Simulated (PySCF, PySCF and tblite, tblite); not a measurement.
# C₆H₁₁NS: a path driven as rotation about a bond, and NMR exchange

Aim: the barrier and rate of rotation about a bond in C₆H₁₁NS (`C=CC(=S)N(C)CC`), and what it does to NMR lines.

Programs: PySCF 2.14.0 with density-fitted response routines of our own, and tblite 0.8.0. All values are computed, except where a source is named. Atoms count from 0 throughout.

### Step 1. The molecule as given

19 atoms, charge 0, multiplicity 1; geometry from: force field or distance geometry start.

Bonds of the start (Å): C0–C1 1.35, C0–H8 1.08, C0–H9 1.08, C1–C2 1.51, C1–H10 1.08, C2–N4 1.42, C2–S3 1.67, C5–H11 1.09, C5–H12 1.09, C5–H13 1.10, C6–C7 1.52, C6–H14 1.09, C6–H15 1.10, C7–H16 1.10, C7–H17 1.10, C7–H18 1.09, N4–C5 1.46, N4–C6 1.48.

### Step 2. GFN2-xTB relaxation, start minimum

The job: settings as JSON, then the geometry in Å.

```
{"job": {"xc": "GFN2-xTB", "basis": "xTB", "kind": "relax"}, "charge": 0, "multiplicity": 1}
C      2.728100     0.793200    -1.168900
C      1.559900     0.913300    -0.508000
C      1.192400     0.004400     0.641800
S      2.272200    -0.354500     1.870200
N     -0.142700    -0.466600     0.591100
C     -0.735300    -1.232700     1.682100
C     -0.954500    -0.429000    -0.646000
C     -1.979800     0.691200    -0.610700
H      3.458800     0.028300    -0.932000
H      2.950600     1.476100    -1.974700
H      0.850500     1.680700    -0.765800
H     -1.819100    -1.096200     1.696600
H     -0.507600    -2.289700     1.540700
H     -0.341500    -0.911300     2.652400
H     -0.321500    -0.316700    -1.523400
H     -1.459300    -1.400900    -0.732900
H     -2.685300     0.564300     0.219900
H     -2.564200     0.686600    -1.544900
H     -1.511400     1.668600    -0.495100
```

Command:

```
$ OMP_NUM_THREADS=1 python ens_run.py task.json out
```

The driver reads the study from task.json and runs its stages one after another.

The program printed:

```text
step      E/eV     max force
  0    -669.01671    1.809
  1    -669.14463    1.149
  2    -669.19608    0.958
  3    -669.22938    0.373
  4    -669.24578    0.258
  5    -669.25530    0.301
  6    -669.26405    0.225
  7    -669.26946    0.166
  8    -669.27245    0.116
  9    -669.27461    0.110
 10    -669.27684    0.118
 11    -669.27920    0.143
 12    -669.28139    0.144
 13    -669.28317    0.093
 14    -669.28464    0.091
 15    -669.28597    0.079
 16    -669.28710    0.069
 17    -669.28795    0.058
 18    -669.28861    0.068
 19    -669.28922    0.061
 20    -669.28984    0.060
 21    -669.29042    0.055
 22    -669.29093    0.053
 23    -669.29140    0.065
 24    -669.29185    0.065
 25    -669.29231    0.055
 26    -669.29276    0.052
 27    -669.29327    0.057
 28    -669.29391    0.063
 29    -669.29469    0.075
 30    -669.29545    0.062
 31    -669.29605    0.050
 32    -669.29664    0.058
 33    -669.29739    0.074
 34    -669.29828    0.083
 35    -669.29909    0.069
 36    -669.29965    0.050
 37    -669.30007    0.047
 38    -669.30052    0.055
 39    -669.30107    0.059
 40    -669.30162    0.053
 41    -669.30208    0.050
 42    -669.30250    0.052
 43    -669.30297    0.057
 44    -669.30353    0.063
 45    -669.30419    0.058
 46    -669.30483    0.059
 47    -669.30534    0.058
 48    -669.30573    0.041
 49    -669.30604    0.041
 50    -669.30630    0.041
 51    -669.30653    0.050
 52    -669.30672    0.033
 53    -669.30689    0.023
 54    -669.30697    0.023
 55    -669.30715    0.023
 56    -669.30726    0.023
 57    -669.30736    0.023
 58    -669.30747    0.024
 59    -669.30761    0.024
 60    -669.30777    0.026
 61    -669.30791    0.028
 62    -669.30804    0.030
 63    -669.30820    0.032
 64    -669.30842    0.033
 65    -669.30870    0.037
 66    -669.30894    0.041
 67    -669.30915    0.043
 68    -669.30938    0.039
 69    -669.30965    0.038
 70    -669.30989    0.030
 71    -669.31004    0.025
 72    -669.31015    0.028
 73    -669.31026    0.029
 74    -669.31041    0.027
 75    -669.31052    0.023
 76    -669.31061    0.021
 77    -669.31070    0.020
 78    -669.31080    0.025
 79    -669.31092    0.029
 80    -669.31102    0.024
 81    -669.31110    0.022
 82    -669.31116    0.023
 83    -669.31124    0.024
 84    -669.31133    0.023
 85    -669.31141    0.024
 86    -669.31147    0.019
 87    -669.31152    0.016
 88    -669.31159    0.020
 89    -669.31167    0.031
 90    -669.31177    0.034
 91    -669.31186    0.031
 92    -669.31194    0.019
 93    -669.31202    0.016
 94    -669.31207    0.020
 95    -669.31211    0.016
 96    -669.31214    0.012
 97    -669.31217    0.011
 98    -669.31219    0.014
 99    -669.31222    0.014
100    -669.31223    0.008
101    -669.31224    0.008
102    -669.31225    0.008
103    -669.31226    0.009
104    -669.31227    0.009
105    -669.31228    0.008
106    -669.31229    0.009
107    -669.31230    0.011
108    -669.31232    0.010
109    -669.31234    0.012
110    -669.31236    0.012
111    -669.31238    0.015
112    -669.31243    0.024
113    -669.31248    0.026
114    -669.31255    0.023
115    -669.31261    0.018
116    -669.31266    0.012
117    -669.31269    0.011
118    -669.31271    0.011
119    -669.31273    0.011
120    -669.31275    0.010
121    -669.31276    0.009
122    -669.31277    0.007
123    -669.31277    0.007
124    -669.31278    0.006
125    -669.31278    0.005
126    -669.31279    0.005
127    -669.31279    0.005
128    -669.31280    0.006
129    -669.31280    0.005
130    -669.31281    0.007
131    -669.31281    0.006
132    -669.31282    0.007
133    -669.31283    0.009
134    -669.31284    0.012
135    -669.31287    0.015
136    -669.31290    0.015
137    -669.31295    0.017
138    -669.31301    0.018
139    -669.31309    0.024
140    -669.31315    0.034
141    -669.31320    0.026
142    -669.31328    0.022
143    -669.31334    0.018
144    -669.31340    0.020
145    -669.31349    0.025
146    -669.31356    0.021
147    -669.31356    0.037
148    -669.31363    0.015
149    -669.31366    0.011
150    -669.31374    0.011
151    -669.31375    0.009
152    -669.31378    0.008
153    -669.31379    0.008
154    -669.31381    0.008
155    -669.31382    0.007
156    -669.31383    0.007
157    -669.31383    0.005
158    -669.31383    0.004
159    -669.31384    0.003
```

Relaxing gained 0.297 eV and moved the atoms by 0.27 Å on average (rms).

### Step 3. Relaxed scan, rotation

The job: settings as JSON, then the geometry in Å.

```
{"job": {"xc": "GFN2-xTB", "basis": "xTB", "coordinate": [["t", [0, 1, 2, 3], 0.25], ["t", [0, 1, 2, 4], 0.25], ["t", [10, 1, 2, 3], 0.25], ["t", [10, 1, 2, 4], 0.25]], "kind": "drive"}, "charge": 0, "multiplicity": 1}
C      2.839302     0.849973    -0.997365
C      1.559690     0.748508    -0.659624
C      1.095883    -0.081493     0.448581
S      2.119846    -0.425135     1.705852
N     -0.171889    -0.527520     0.462257
C     -0.649180    -1.235131     1.626454
C     -1.079188    -0.422467    -0.660877
C     -2.033359     0.763399    -0.518585
H      3.594515     0.287569    -0.474133
H      3.167598     1.494021    -1.794277
H      0.813383     1.325057    -1.189301
H     -1.729364    -1.342162     1.572632
H     -0.186050    -2.223626     1.693663
H     -0.379414    -0.683249     2.528387
H     -0.504611    -0.337459    -1.585310
H     -1.655023    -1.351461    -0.715730
H     -2.624182     0.671609     0.389507
H     -2.708137     0.800995    -1.369635
H     -1.479623     1.697825    -0.469958
```

The program printed:

```text
point  coordinate     E/eV
  0    -49.300     -669.30311
  1    -34.400     -669.28147
  2    -19.300     -669.25770
  3     -4.200     -669.24306
  4     10.900     -669.24391
  5     25.900     -669.25343
  6     40.600     -669.24663
  7     55.500     -669.25087
  8     70.200     -669.19634
  9     85.000     -669.10774
 10    101.200     -669.05858
 11    116.300     -669.23056
```

The highest point is number 10, 5.6 kcal/mol above the first.

### Step 4. Nudged elastic band, leg 1

Changed since step 3:

```diff
@@ -1,2 +1,2 @@
-{"job": {"xc": "GFN2-xTB", "basis": "xTB", "coordinate": [["t", [0, 1, 2, 3], 0.25], ["t", [0, 1, 2, 4], 0.25], ["t", [10, 1, 2, 3], 0.25], ["t", [10, 1, 2, 4], 0.25]], "kind": "drive"}, "charge": 0, "multiplicity": 1}
+{"job": {"xc": "GFN2-xTB", "basis": "xTB", "kind": "neb"}, "charge": 0, "multiplicity": 1}
 C      2.839302     0.849973    -0.997365
```

The program printed:

```text
image   E - E0 / eV
  0       0.0000
  1       0.0240
  2       0.0564
  3       0.0712
  4       0.0664
  5       0.0482
  6       0.0356
```

The highest point is number 3, 1.6 kcal/mol above the first.

### Step 5. Saddle search, leg 1

The job: settings as JSON, then the geometry in Å.

```
{"job": {"xc": "GFN2-xTB", "basis": "xTB", "kind": "saddle"}, "charge": 0, "multiplicity": 1}
C      2.502508     0.563842    -1.255074
C      1.584157     0.995691    -0.408071
C      1.046522     0.179248     0.696524
S      1.889072     0.156940     2.114759
N     -0.093110    -0.498275     0.522236
C     -0.629311    -1.281174     1.609957
C     -0.877123    -0.399860    -0.690323
C     -1.959274     0.672034    -0.572628
H      2.870293    -0.448373    -1.217486
H      2.929990     1.204258    -2.007113
H      1.237443     2.021934    -0.436144
H     -1.680153    -1.492846     1.429953
H     -0.080927    -2.221344     1.706624
H     -0.517265    -0.733938     2.547994
H     -0.210763    -0.160569    -1.522754
H     -1.332846    -1.374790    -0.883822
H     -2.630325     0.454498     0.254529
H     -2.542218     0.717645    -1.487834
H     -1.506668     1.645079    -0.401327
```

The program printed:

```text
step      E/eV     max force
  0    -669.24267   0.0287
  1    -669.24359   0.0810
  2    -669.24334   0.0184
  3    -669.24343   0.0304
  4    -669.24338   0.0589
  5    -669.24354   0.0079
  6    -669.24365   0.0095
  7    -669.24396   0.0287
  8    -669.24374   0.0054
  9    -669.24394   0.0097
 10    -669.24417   0.0119
 11    -669.24442   0.0075
 12    -669.24481   0.0166
 13    -669.24523   0.0215
 14    -669.24568   0.0215
 15    -669.24636   0.0269
 16    -669.24699   0.0247
 17    -669.24787   0.0580
 18    -669.24734   0.0130
 19    -669.24792   0.0185
 20    -669.24847   0.0224
 21    -669.24895   0.0161
 22    -669.24967   0.0323
 23    -669.25030   0.0435
 24    -669.25099   0.0200
 25    -669.25140   0.0833
 26    -669.25124   0.0142
 27    -669.25159   0.0222
 28    -669.25193   0.0244
 29    -669.25223   0.0179
 30    -669.25249   0.0397
 31    -669.25235   0.0100
 32    -669.25252   0.0138
 33    -669.25266   0.0140
 34    -669.25277   0.0147
 35    -669.25284   0.0150
 36    -669.25290   0.0114
 37    -669.25292   0.0117
 38    -669.25294   0.0047
 39    -669.25294   0.0030
lowest wavenumbers (cm-1): -76.1 56.0 62.1 74.9 161.9 199.1
```

Point group C1; 1 imaginary mode, 76i cm⁻¹, carried by C0, H8, H10, C1. Steps downhill from it reached both ends.

### Step 6. Nudged elastic band, leg 2

The job: settings as JSON, then the geometry in Å.

```
{"job": {"xc": "GFN2-xTB", "basis": "xTB", "kind": "neb"}, "charge": 0, "multiplicity": 1}
C      2.299802     0.406424    -1.394113
C      1.833996     0.984026    -0.294241
C      1.081701     0.291953     0.754018
S      1.723775     0.372635     2.277444
N     -0.013543    -0.430435     0.481313
C     -0.626685    -1.188405     1.547003
C     -0.787989    -0.278231    -0.731918
C     -2.055868     0.542584    -0.494761
H      2.080752    -0.620636    -1.637855
H      2.946334     0.933268    -2.074725
H      2.129727     1.992521    -0.038738
H     -1.336617    -1.895164     1.123793
H      0.148300    -1.728557     2.091693
H     -1.137333    -0.534978     2.259135
H     -0.173678     0.219881    -1.481593
H     -1.053062    -1.274133    -1.102936
H     -2.722906     0.044900     0.204015
H     -2.582194     0.681203    -1.435275
H     -1.797842     1.519848    -0.093363
```

The program printed:

```text
image   E - E0 / eV
  0       0.0000
  1       0.0255
  2       0.0004
  3       0.1086
  4       0.2334
  5       0.0873
  6      -0.0008
```

The highest point is number 4, 5.4 kcal/mol above the first.

### Step 7. Saddle search, leg 2

The job: settings as JSON, then the geometry in Å.

```
{"job": {"xc": "GFN2-xTB", "basis": "xTB", "kind": "saddle"}, "charge": 0, "multiplicity": 1}
C      2.120163     0.834068    -1.544683
C      2.112235     0.680329    -0.222948
C      1.153237     0.198312     0.766297
S      1.658512     0.426157     2.341853
N     -0.009185    -0.438584     0.539576
C     -0.709349    -1.010316     1.668332
C     -0.758086    -0.472185    -0.695988
C     -2.040450     0.357436    -0.602743
H      1.316391     0.622215    -2.226585
H      3.010720     1.217574    -2.015781
H      3.020012     0.978090     0.289594
H     -1.377487    -1.792415     1.312698
H      0.013600    -1.436108     2.364496
H     -1.283549    -0.254117     2.209036
H     -0.147142    -0.089307    -1.503462
H     -1.009526    -1.515351    -0.922321
H     -2.747837    -0.085306     0.093245
H     -2.511454     0.412477    -1.580605
H     -1.810804     1.367030    -0.270010
```

The program printed:

```text
step      E/eV     max force
  0    -669.04485   0.0202
  1    -669.05235   0.1373
  2    -669.04785   0.0289
  3    -669.05120   0.0368
  4    -669.05425   0.0511
  5    -669.05770   0.0327
  6    -669.06211   0.0251
  7    -669.06795   0.0548
  8    -669.06454   0.0173
  9    -669.06787   0.0244
 10    -669.07116   0.0275
 11    -669.07442   0.0204
 12    -669.07882   0.0355
 13    -669.08317   0.0373
 14    -669.08745   0.0339
 15    -669.09316   0.0551
 16    -669.09898   0.0381
 17    -669.10504   0.0692
 18    -669.11112   0.0616
 19    -669.11670   0.0816
 20    -669.12091   0.1068
 21    -669.12462   0.1083
 22    -669.12500   0.1131
 23    -669.12583   0.0299
 24    -669.12604   0.0157
 25    -669.12523   0.1244
 26    -669.12611   0.0135
 27    -669.12614   0.0136
 28    -669.12615   0.0017
lowest wavenumbers (cm-1): -106.2 44.3 101.4 142.7 169.7 197.5
```

Point group C1; 1 imaginary mode, 106i cm⁻¹, carried by H8, C1, H10, C0. Steps downhill from it reached both ends.

### Step 8. Shieldings, start: PBE0/pcSseg-1

The job: settings as JSON, then the geometry in Å.

```
{"job": {"kind": "nmr", "xc": "PBE0", "basis": "pcSseg-1", "pop": false}, "charge": 0, "multiplicity": 1}
C      2.839302     0.849973    -0.997365
C      1.559690     0.748508    -0.659624
C      1.095883    -0.081493     0.448581
S      2.119846    -0.425135     1.705852
N     -0.171889    -0.527520     0.462257
C     -0.649180    -1.235131     1.626454
C     -1.079188    -0.422467    -0.660877
C     -2.033359     0.763399    -0.518585
H      3.594515     0.287569    -0.474133
H      3.167598     1.494021    -1.794277
H      0.813383     1.325057    -1.189301
H     -1.729364    -1.342162     1.572632
H     -0.186050    -2.223626     1.693663
H     -0.379414    -0.683249     2.528387
H     -0.504611    -0.337459    -1.585310
H     -1.655023    -1.351461    -0.715730
H     -2.624182     0.671609     0.389507
H     -2.708137     0.800995    -1.369635
H     -1.479623     1.697825    -0.469958
```

The program printed:

```text
coarse grid: 16024 points
cycle   1  E = -687.5050405779  dE =  1.041e+00  |g| = 4.960e-01  |ddm| = 3.928e+00
cycle   2  E = -687.3649518656  dE =  1.401e-01  |g| = 8.998e-01  |ddm| = 1.671e+00
cycle   3  E = -687.5727568577  dE = -2.078e-01  |g| = 1.748e-01  |ddm| = 1.175e+00
cycle   4  E = -687.5804112627  dE = -7.654e-03  |g| = 4.390e-02  |ddm| = 2.424e-01
cycle   5  E = -687.5808907727  dE = -4.795e-04  |g| = 1.325e-02  |ddm| = 6.281e-02
cycle   6  E = -687.5809301867  dE = -3.941e-05  |g| = 4.433e-03  |ddm| = 1.296e-02
cycle   7  E = -687.5809350290  dE = -4.842e-06  |g| = 1.263e-03  |ddm| = 5.300e-03
final grid: 149080 points
cycle   8  E = -687.6309867231  dE = -3.989e-05  |g| = 1.152e-02  |ddm| = 3.915e-02
cycle   9  E = -687.6309222945  dE =  6.443e-05  |g| = 1.890e-02  |ddm| = 3.307e-02
cycle  10  E = -687.6310191555  dE = -9.686e-05  |g| = 3.678e-03  |ddm| = 2.524e-02
cycle  11  E = -687.6310224077  dE = -3.252e-06  |g| = 4.410e-04  |ddm| = 3.580e-03
cycle  12  E = -687.6310224517  dE = -4.394e-08  |g| = 2.111e-04  |ddm| = 6.842e-04
cycle  13  E = -687.6310224623  dE = -1.060e-08  |g| = 5.874e-05  |ddm| = 2.141e-04
cycle  14  E = -687.6310224632  dE = -9.118e-10  |g| = 2.059e-05  |ddm| = 9.109e-05
converged SCF energy = -687.6310224632

GIAO shielding tensors (ppm)
atom      isotropic    diamagn.    paramagn.     s11        s22        s33       span
  0 C       46.350     251.969    -205.619    -64.827     36.926    166.952    231.779
  1 C       50.329     256.950    -206.621    -63.909     59.601    155.295    219.204
  2 C      -16.114     253.625    -269.739   -148.084    -11.162    110.903    258.987
  3 S      129.077    1058.629    -929.552   -400.963    107.033    681.161   1082.124
  4 N       99.515     333.606    -234.091    -34.205    159.321    173.430    207.635
  5 C      142.179     245.231    -103.052    123.091    132.455    170.990     47.899
  6 C      137.021     247.272    -110.251    116.640    124.869    169.552     52.912
  7 C      171.003     248.397     -77.394    153.397    171.855    187.757     34.360
  8 H       24.541      31.395      -6.854     20.415     23.657     29.550      9.135
  9 H       25.807      28.642      -2.835     23.296     25.509     28.616      5.320
 10 H       25.004      34.156      -9.152     21.245     23.008     30.760      9.514
 11 H       28.963      30.717      -1.754     24.068     29.225     33.597      9.529
 12 H       28.055      29.303      -1.247     23.728     25.718     34.720     10.992
 13 H       27.661      29.876      -2.215     22.937     27.157     32.889      9.952
 14 H       27.911      32.689      -4.778     24.107     28.232     31.395      7.288
 15 H       28.527      31.680      -3.153     23.967     28.294     33.320      9.353
 16 H       30.276      30.582      -0.306     25.674     29.851     35.304      9.631
 17 H       30.810      28.948       1.862     26.832     27.108     38.488     11.656
 18 H       30.460      31.385      -0.925     26.056     29.861     35.463      9.407
```

It took 31 s on 1 thread of Intel Xeon Platinum 8488C, shared host; peak memory 0.81 GiB.

This run: HOMO -5.71 eV, LUMO -1.47 eV; dipole 4.74 D.

### Step 9. Shieldings, saddle of leg 2: PBE0/pcSseg-1

The job: settings as JSON, then the geometry in Å.

```
{"job": {"kind": "nmr", "xc": "PBE0", "basis": "pcSseg-1", "pop": false}, "charge": 0, "multiplicity": 1}
C      1.747011     0.991588    -1.488756
C      1.781500     0.924636    -0.160511
C      1.062013     0.132924     0.829615
S      1.741821     0.167413     2.352347
N     -0.051040    -0.593610     0.627418
C     -0.646839    -1.222686     1.785128
C     -0.777863    -0.682194    -0.620954
C     -1.596791     0.576653    -0.902746
H      1.095621     0.433006    -2.134644
H      2.432226     1.649975    -1.997320
H      2.520693     1.541181     0.337345
H     -1.601773    -1.666176     1.517831
H      0.018332    -1.995402     2.178523
H     -0.795402    -0.487289     2.580019
H     -0.081051    -0.883680    -1.435106
H     -1.446989    -1.543140    -0.554929
H     -2.315492     0.742381    -0.103719
H     -2.136657     0.467446    -1.839624
H     -0.949321     1.446974    -0.969917
```

The program printed:

```text
coarse grid: 16024 points
cycle   1  E = -687.4990101807  dE =  1.044e+00  |g| = 4.848e-01  |ddm| = 3.918e+00
cycle   2  E = -687.3592738450  dE =  1.397e-01  |g| = 8.810e-01  |ddm| = 1.626e+00
cycle   3  E = -687.5643817331  dE = -2.051e-01  |g| = 1.741e-01  |ddm| = 1.160e+00
cycle   4  E = -687.5720395753  dE = -7.658e-03  |g| = 4.269e-02  |ddm| = 2.265e-01
cycle   5  E = -687.5725109035  dE = -4.713e-04  |g| = 1.096e-02  |ddm| = 6.031e-02
cycle   6  E = -687.5725394314  dE = -2.853e-05  |g| = 4.296e-03  |ddm| = 1.515e-02
cycle   7  E = -687.5725431014  dE = -3.670e-06  |g| = 1.391e-03  |ddm| = 4.784e-03
final grid: 149080 points
cycle   8  E = -687.6215245944  dE = -3.620e-05  |g| = 1.126e-02  |ddm| = 3.745e-02
cycle   9  E = -687.6214517513  dE =  7.284e-05  |g| = 1.932e-02  |ddm| = 3.336e-02
cycle  10  E = -687.6215559437  dE = -1.042e-04  |g| = 3.469e-03  |ddm| = 2.580e-02
cycle  11  E = -687.6215588729  dE = -2.929e-06  |g| = 4.044e-04  |ddm| = 3.297e-03
cycle  12  E = -687.6215589067  dE = -3.380e-08  |g| = 1.703e-04  |ddm| = 6.221e-04
cycle  13  E = -687.6215589127  dE = -6.028e-09  |g| = 5.536e-05  |ddm| = 1.767e-04
cycle  14  E = -687.6215589134  dE = -6.899e-10  |g| = 1.784e-05  |ddm| = 7.270e-05
converged SCF energy = -687.6215589134

GIAO shielding tensors (ppm)
atom      isotropic    diamagn.    paramagn.     s11        s22        s33       span
  0 C       68.126     257.753    -189.627    -29.435     66.609    167.205    196.640
  1 C       37.844     251.095    -213.251    -62.377     57.921    117.988    180.365
  2 C      -12.554     252.302    -264.856   -143.574    -16.565    122.477    266.050
  3 S      -93.138    1057.799   -1150.937   -768.538     11.361    477.763   1246.301
  4 N       96.345     333.643    -237.298    -37.392    154.261    172.167    209.559
  5 C      134.235     244.564    -110.329    104.678    129.280    168.748     64.069
  6 C      135.957     248.336    -112.379    112.374    125.616    169.882     57.507
  7 C      172.293     249.249     -76.956    154.526    176.202    186.151     31.625
  8 H       26.486      34.167      -7.681     23.580     26.070     29.808      6.228
  9 H       26.291      28.259      -1.968     24.002     26.611     28.260      4.258
 10 H       24.142      30.187      -6.045     18.885     21.739     31.803     12.918
 11 H       28.917      30.560      -1.643     24.538     28.892     33.323      8.785
 12 H       27.702      28.979      -1.277     23.318     25.603     34.185     10.867
 13 H       27.705      29.549      -1.844     23.614     26.409     33.090      9.477
 14 H       27.311      33.609      -6.298     24.012     26.518     31.404      7.392
 15 H       28.307      32.487      -4.180     23.268     28.924     32.729      9.461
 16 H       30.500      31.052      -0.552     26.174     29.403     35.923      9.749
 17 H       30.962      29.835       1.128     27.159     27.165     38.563     11.404
 18 H       29.924      32.162      -2.237     24.778     30.366     34.630      9.852
```

It took 32 s on 1 thread of Intel Xeon Platinum 8488C, shared host; peak memory 0.9 GiB.

In short: HOMO -5.81 eV, LUMO -1.68 eV; dipole 4.86 D.

(Part 1 of 3 ends here.)
